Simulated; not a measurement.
**CH (SMILES [CH]) at UCAM-B3LYP/6-311G(d,p)**

What is the electronic atomisation energy of CH at UCAM-B3LYP/6-311G**? 

The calculation is run with an electronic-structure code.

62 further runs of the same task are left out: 2 that didn't finish, 60 set aside as unsound or not needed.

### Step 1. The structure to begin with

The species is CH (2 atoms), meant as a doublet with charge 0. As SMILES, `[CH]`. Geometry: relaxed at GFN2-xTB.

Bond lengths: C1–H2 1.114 Å.

### Step 2. A single-point energy at UCAM-B3LYP/6-311G(d,p)

run.yaml

```yaml
basis:
  gaussian:
    orbitals: 6-311G_st__st_.json
crystal:
  periodic: [false, false, false]
  atoms:
    - {symbol: C, position_ang: [0.000000, 0.000000, 0.000000]}
    - {symbol: H, position_ang: [0.000000, 0.000000, 1.114340]}
magnetization:
  spin_polarized: true
  initial_magnetization: 1
hamiltonian:
  xc: {name: CAM-B3LYP}
accuracy: high
```

The basis set 6-311G** is read from a file made from the Basis Set Exchange's data (not shown).

Run with:

```bash
$ dft run run.yaml --threads 1 --pin off --max-ram 2610MiB --events-out events.jsonl --progress --plain --runs-dir runs
```

Standard output:

```text
Warning: RAYON_NUM_THREADS=1 ignored (pool sized by the plan → 1); use --threads N
Functional definition: CAM-B3LYP
  name "CAM-B3LYP"
  parameter alpha = 0.19
  parameter beta = 0.46
  parameter omega = 0.33/bohr
  parameter ac = 0.81
  exchange = (1 - alpha - beta)*b88_x + beta*b88_x_sr(omega) + alpha*exact_x + beta*exact_x_lr(omega)
  correlation = (1 - ac)*vwn5_c + ac*lyp_c
362 factors; integrals over basis functions are off by at most 3.4e-9 eV
128 factors; integrals over basis functions are off by at most 1.7e-9 eV
mean field evaluation 1: about -1046.4967 eV, gradient 5.8e0 eV
mean field evaluation 2: about -1046.6496 eV, gradient 2.4e0 eV
mean field evaluation 4: about -1046.6788 eV, gradient 4.2e-1 eV
mean field evaluation 8: about -1046.6773 eV, gradient 3.6e-3 eV
mean field evaluation 16: about -1046.6773 eV, gradient 3.7e-7 eV
mean field -1046.67729423 eV, -38.4646810994 hartree, gradient 6.7e-8 eV, S^2 0.752380; 1 other end points of the search recorded, 0 dependent functions left out
reference -1046.67730544 eV, -38.4646815116 hartree; 4, 3 occupied and 20, 21 virtual orbitals, 362 factors
Total energy: -1046.67730544 eV, -38.4646815116 hartree
```

It took 1.1 s on 1 thread of Arm Neoverse V1, shared host.

### Step 3. The C atom

run.yaml

```yaml
basis:
  gaussian:
    orbitals: 6-311G_st__st_.json
crystal:
  periodic: [false, false, false]
  atoms:
    - {symbol: C, position_ang: [0.000000, 0.000000, 0.000000]}
magnetization:
  spin_polarized: true
  initial_magnetization: 2
hamiltonian:
  xc: {name: CAM-B3LYP}
accuracy: high
```

The basis set 6-311G** is read from a file made from the Basis Set Exchange's data (not shown).

Run the same way, it converges to -37.83356 Eh (log not shown).

### Step 4. The H atom at the same level

molecule.yaml

```yaml
basis:
  gaussian:
    orbitals: 6-311G_st__st_.json
crystal:
  periodic: [false, false, false]
  atoms:
    - {symbol: H, position_ang: [0.000000, 0.000000, 0.000000]}
magnetization:
  spin_polarized: true
  initial_magnetization: 1
hamiltonian:
  xc: {name: CAM-B3LYP}
accuracy: high
```

The basis set 6-311G** is read from a file made from the Basis Set Exchange's data (not shown).

Run with:

```bash
$ dft run molecule.yaml --threads 1 --pin off --max-ram 2610MiB --events-out events.jsonl --progress --plain --runs-dir runs
```

Standard output:

```text
Warning: RAYON_NUM_THREADS=1 ignored (pool sized by the plan → 1); use --threads N
Functional definition: CAM-B3LYP
  name "CAM-B3LYP"
  parameter alpha = 0.19
  parameter beta = 0.46
  parameter omega = 0.33/bohr
  parameter ac = 0.81
  exchange = (1 - alpha - beta)*b88_x + beta*b88_x_sr(omega) + alpha*exact_x + beta*exact_x_lr(omega)
  correlation = (1 - ac)*vwn5_c + ac*lyp_c
21 factors; integrals over basis functions are off by at most 2.5e-9 eV
19 factors; integrals over basis functions are off by at most 4.8e-10 eV
mean field evaluation 1: about -13.5638 eV, gradient 7.3e-1 eV
mean field evaluation 2: about -13.5717 eV, gradient 1.3e-1 eV
mean field evaluation 4: about -13.5734 eV, gradient 6.2e-3 eV
mean field evaluation 8: about -13.5734 eV, gradient 4.0e-9 eV
mean field -13.57337650 eV, -0.4988123860 hartree, gradient 8.2e-10 eV, S^2 0.750000; 0 other end points of the search recorded, 0 dependent functions left out
reference -13.57338719 eV, -0.4988127789 hartree; 1, 0 occupied and 5, 6 virtual orbitals, 21 factors
Total energy: -13.57338719 eV, -0.4988127789 hartree
```

It took 0.2 s on 1 thread of Arm Neoverse V1, shared host.

### Step 5. What came out

Level: UCAM-B3LYP/6-311G**.

| quantity | value |
| --- | --- |
| molecule: total energy | -38.46468 Eh |
| molecule: ⟨S²⟩ | 0.752 |
| C atom: total energy | -37.83356 Eh |
| C atom: ⟨S²⟩ | 2.002 |
| H atom: total energy | -0.49881 Eh |
| H atom: ⟨S²⟩ | 0.750 |
| electronic atomisation energy | 3.600 eV |

What this shows: Taking the molecule apart into free atoms costs 3.60 eV (83 kcal/mol), before zero-point energy and without spin-orbit coupling.
